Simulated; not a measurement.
# CdReAs3: a trial structure relaxed, part 2 of 2

Aim: relax CdReAs3 from this start, cubic perovskite type (Pm-3m, No. 221), and see where it ends.

DFT PBE, scalar-relativistic, plane waves, PAW.

**4. Relaxing cell and atoms**

File input.yaml:

```yaml
crystal:
  lattice:
    - [4.8776817604, 0.0, 0.0]
    - [0.0, 4.8776817604, 0.0]
    - [0.0, 0.0, 4.8776817604]
  atoms:
    - { symbol: Cd, position: [0.0, 0.0, 0.0] }
    - { symbol: Re, position: [0.5, 0.5, 0.5] }
    - { symbol: As, position: [0.0, 0.5, 0.5] }
    - { symbol: As, position: [0.5, 0.0, 0.5] }
    - { symbol: As, position: [0.5, 0.5, 0.0] }
basis:
  ecutwfc: 420
kpoints:
  mp_grid: { grid: [8, 8, 8] }
hamiltonian:
  xc: pbe
scf:
  occupations: { method: gaussian, width: 0.1 }
output:
  forces: true
  stress: true
  eigenvalues: true
relax:
  adjacent_minimum: "off"
  f_tol: 0.01
  max_steps: 80
  cell: { stress_tol: 0.05 }
```

On the command line:

```
dft run input.yaml --threads 1 --pin off --max-ram 2560MiB --backend cpu --events-out ev --progress --plain --runs-dir out
```

Standard output (excerpt; [...] marks lines left out):

```text
Warning: RAYON_NUM_THREADS=1 ignored (pool sized by the plan → 1); use --threads N
[...]
Pseudopotentials: kind: paw
Pseudopotential: Cd, paw, valence charge 20, recommended cutoff 420 eV (normal), Cd.paw
Pseudopotential: Re, paw, valence charge 15, recommended cutoff 420 eV (normal), Re.paw
Pseudopotential: As, paw, valence charge 15, recommended cutoff 420 eV (normal), As.paw
Functional definition: PBE
[...]
Crystal: 5 atoms, lattice volume = 116.049 Å³
Basis set: ecut = 420 eV, 2301 PW (Γ), exchange–correlation on 72×72×72 points (8 copies of the dense FFT grid, shifted against one another)
Bands: 48, of which v1, the nominal top of the filled ones, is band 40 counted from 1 (39 counted from 0)
Symmetry: 48 space group operations
Space group: Pm-3m (ITA 221), of the structure as read, at distance tolerance 4.9e-5 Å
k-points: 35 of 512
[...]
       -0.000126       0.000000       0.000000
        0.000000      -0.000126       0.000000
        0.000000       0.000000      -0.000126
  P = ⅓ Tr σ = -0.0001 GPa (-0.001 kbar)
--- Band table (eV; the first three rows and the last of 35) ---
[...]
--- Relaxed structure (3 steps of the walk, 3 accepted, 1 SCFs on fresh bases) ---
  F+E_penalty+E_count = -33688.22571883 eV   max|allowed force component| = 2.183e-29 eV/Å   (the final SCF, on the basis selected at the relaxed cell)
  cell:  # Å, volume = 116.2824 Å³
    - [4.880953640592948, -6.419766481290787e-35, -6.419766481290787e-35]
    - [-6.419766481290787e-35, 4.880953640592948, -2.407412430484045e-35]
    - [-6.419766481290787e-35, -2.407412430484045e-35, 4.880953640592948]
  atoms:
    - { symbol: Cd, position: [4.9355668300916615e-36, 2.1078983337917163e-37, 1.4395403254773176e-37] }
    - { symbol: Re, position: [0.5, 0.5, 0.5] }
    - { symbol: As, position: [-8.225944717113695e-37, 0.5, 0.5] }
    - { symbol: As, position: [0.5, -2.0564861785863648e-38, 0.5] }
    - { symbol: As, position: [0.5, 0.5, 4.112972358549337e-38] }
```

Run time: 51 s. Hardware: 1 thread of Arm Neoverse V1, shared host; peak memory 0.45 GiB.

The steps of the relaxation:

```
step  E - E(step 1) (eV/cell)  largest force component (eV/Å)  pressure (GPa)  volume (Å³)
   1                   0.0000                          0.0000            0.18       116.05
   2                   0.0000                          0.0000           -0.05       116.35
   3                  -0.0001                          0.0000            0.00       116.28
   4                  -0.0001                          0.0000            0.00       116.28
```

Step 1 is the start. Step 4 repeats the geometry before it on a plane-wave basis chosen anew for that cell, so its energy need not be comparable with the rows above.

|  | before | after | change |
| --- | --- | --- | --- |
| a (Å) | 4.878 | 4.881 | +0.1 % |
| b (Å) | 4.878 | 4.881 | +0.1 % |
| c (Å) | 4.878 | 4.881 | +0.1 % |
| volume (Å³/atom) | 23.21 | 23.26 | +0.2 % |
| shortest distance (Å) | 2.439 | 2.440 | +0.1 % |
| space group (0.01 Å) | Pm-3m | Pm-3m | same |

The run keeps the 48 symmetry operations of the start, so it could not have lowered the symmetry.

**5. Results**

This closing draws on all 2 parts. Changes of volume or cell count from the first structure of part 1.

Formation energies count from the elements, computed with the same settings in runs not shown here.

```
                          quantity                                                                      value
                              cell  a = 4.881 Å, b = 4.881 Å, c = 4.881 Å, α = 90.00°, β = 90.00°, γ = 90.00°
                       space group                                                            Pm-3m (No. 221)
                            volume                                                              23.26 Å³/atom
                   gap on the mesh                                                               none (metal)
formation energy from the elements                                                             +0.544 eV/atom
```

In words: The space group stayed Pm-3m, and from the first guess the volume went from 19.07 to 23.26 Å³/atom. The formation energy of +0.54 eV/atom is positive, so the elements lie lower than this structure; another structure of the compound can lie lower. Spin-orbit coupling is left out for Re.
